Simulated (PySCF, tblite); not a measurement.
# C₆H₈BrFSi: geometry, infrared bands and NMR shifts

What infrared bands and NMR shifts should C₆H₈BrFSi (`C#C[C@@]1([C@@H](F)Br)[SiH2][C@@H]1C`) show?

Programs: tblite 0.8.0 and PySCF 2.14.0, with density-fitted response routines of our own. Each step states its level of theory. These are calculated values for one molecule in the gas phase, unless marked as measured. Atoms count from 0, in the outputs and in this text.

### 1 The starting structure

17 atoms, charge 0, multiplicity 1; geometry from: force field or distance geometry start.

Bonds of the start (Å): C0–C1 1.19, C1–C2 1.46, C2–C3 1.52, C3–F4 1.35, C3–Br5 1.96, C2–Si6 1.87, Si6–C7 1.85, C7–C8 1.50, C7–C2 1.51, C0–H9 1.08, C3–H10 1.09, Si6–H11 1.48, Si6–H12 1.50, C7–H13 1.08, C8–H14 1.08, C8–H15 1.09, C8–H16 1.09.

### 2 Optimising the geometry with GFN2-xTB

The job: settings as JSON, then the geometry in Å.

```
{"job": {"kind": "relax", "xc": "GFN2-xTB", "basis": "xTB"}, "charge": 0, "multiplicity": 1}
C     -2.682600     1.067800     1.158100
C     -1.651300     0.794300     0.628000
C     -0.389600     0.435300    -0.005000
C     -0.263000     0.912200    -1.446800
F      1.020600     0.840700    -1.874900
Br    -1.386700    -0.178200    -2.622200
Si     1.100600     0.817300     1.059000
C      0.324900    -0.779500     0.548500
C      1.094000    -1.735700    -0.306500
H     -3.626000     1.307400     1.625200
H     -0.608000     1.935600    -1.566800
H      2.445400     0.923100     0.460200
H      0.914900     0.987800     2.536100
H     -0.156000    -1.322200     1.353900
H      1.762700    -2.323100     0.313600
H      0.399800    -2.425400    -0.791800
H      1.693400    -1.245500    -1.078200
```

Command:

```
> OMP_NUM_THREADS=1 python probes_run.py task.json out
```

The driver reads the jobs from task.json and runs them one after another.

**Question.** This job is followed by: GFN2-xTB harmonic vibrations, gas phase; GIAO PBE0/pcSseg-1 NMR shielding, non-relativistic, gas phase. Predict these results of the whole session: strongest single infrared mode (GFN2-xTB); zero-point energy (GFN2-xTB); ¹³C shifts against TMS (PBE0/pcSseg-1); ¹H shifts against TMS (PBE0/pcSseg-1, means over atoms taken as alike); ¹⁹F shifts against CFCl3 (PBE0/pcSseg-1); ⁷⁹Br shifts against HBr (PBE0/pcSseg-1); ²⁹Si shifts against TMS (PBE0/pcSseg-1); surface potential, least and greatest.

**Answer**, as computed:

| quantity | value |
| --- | --- |
| strongest single infrared mode (GFN2-xTB) | 2415 cm⁻¹, 293 km/mol |
| zero-point energy (GFN2-xTB) | 72.4 kcal/mol |
| ¹³C shifts against TMS (PBE0/pcSseg-1) | 120.4, 88.7, 77.1, 28.1, 27.2, 14.4 ppm |
| ¹H shifts against TMS (PBE0/pcSseg-1, means over atoms taken as alike) | 7.53, 3.25, 3.09, 2.02, 1.88, 1.71 ppm |
| ¹⁹F shifts against CFCl3 (PBE0/pcSseg-1) | -128.9 ppm |
| ⁷⁹Br shifts against HBr (PBE0/pcSseg-1) | 732 ppm |
| ²⁹Si shifts against TMS (PBE0/pcSseg-1) | -108.9 ppm |
| surface potential, least and greatest | -1.02 V and 1.51 V |

What this shows: Relaxing lowered the energy by 0.493 eV in 71 steps; the close pair that moved most is C2–Si6, from 1.870 to 1.932 Å. All 45 modes are real, so the xTB geometry is a minimum. The strongest single mode, at 2415 cm⁻¹, moves mainly H11. GFN2-xTB is a fitted tight-binding method: band positions and strengths are rough. Its intensities can rank the bands wrongly. C3 stands next to heavy halogen, whose spin-orbit shielding this run leaves out, so the computed shift lies too far downfield, most of all for carbon beside Br or I. C3 (sp3 CH bonded to Br and F) lies farthest downfield among carbon, at 120.4 ppm; deshielded by the electronegative neighbour. H10 (hydrogen on an sp3 CH bonded to Br and F) lies farthest downfield among hydrogen, at 7.53 ppm; its carbon carries Br and F, which withdraws density. At PBE0/pcSseg-1: The widest tensor belongs to Br5: span 1731 ppm, with a paramagnetic part of -1232 ppm. At PBE0/pcSseg-1, counted by nearest atom on the grid, the HOMO lies on C0, C2 about 20 % each; Si6 18 %, the LUMO on Si6 24 %; Br5 19 %. Spin-orbit coupling is left out, which matters for shieldings and couplings at and beside the heavy atoms.

Wall times with 17 atoms in the input: PBE0/pcSseg-1 NMR shielding in PySCF, 69 s, on one thread of Arm Neoverse V1. The hosts were shared, so the times are rough.
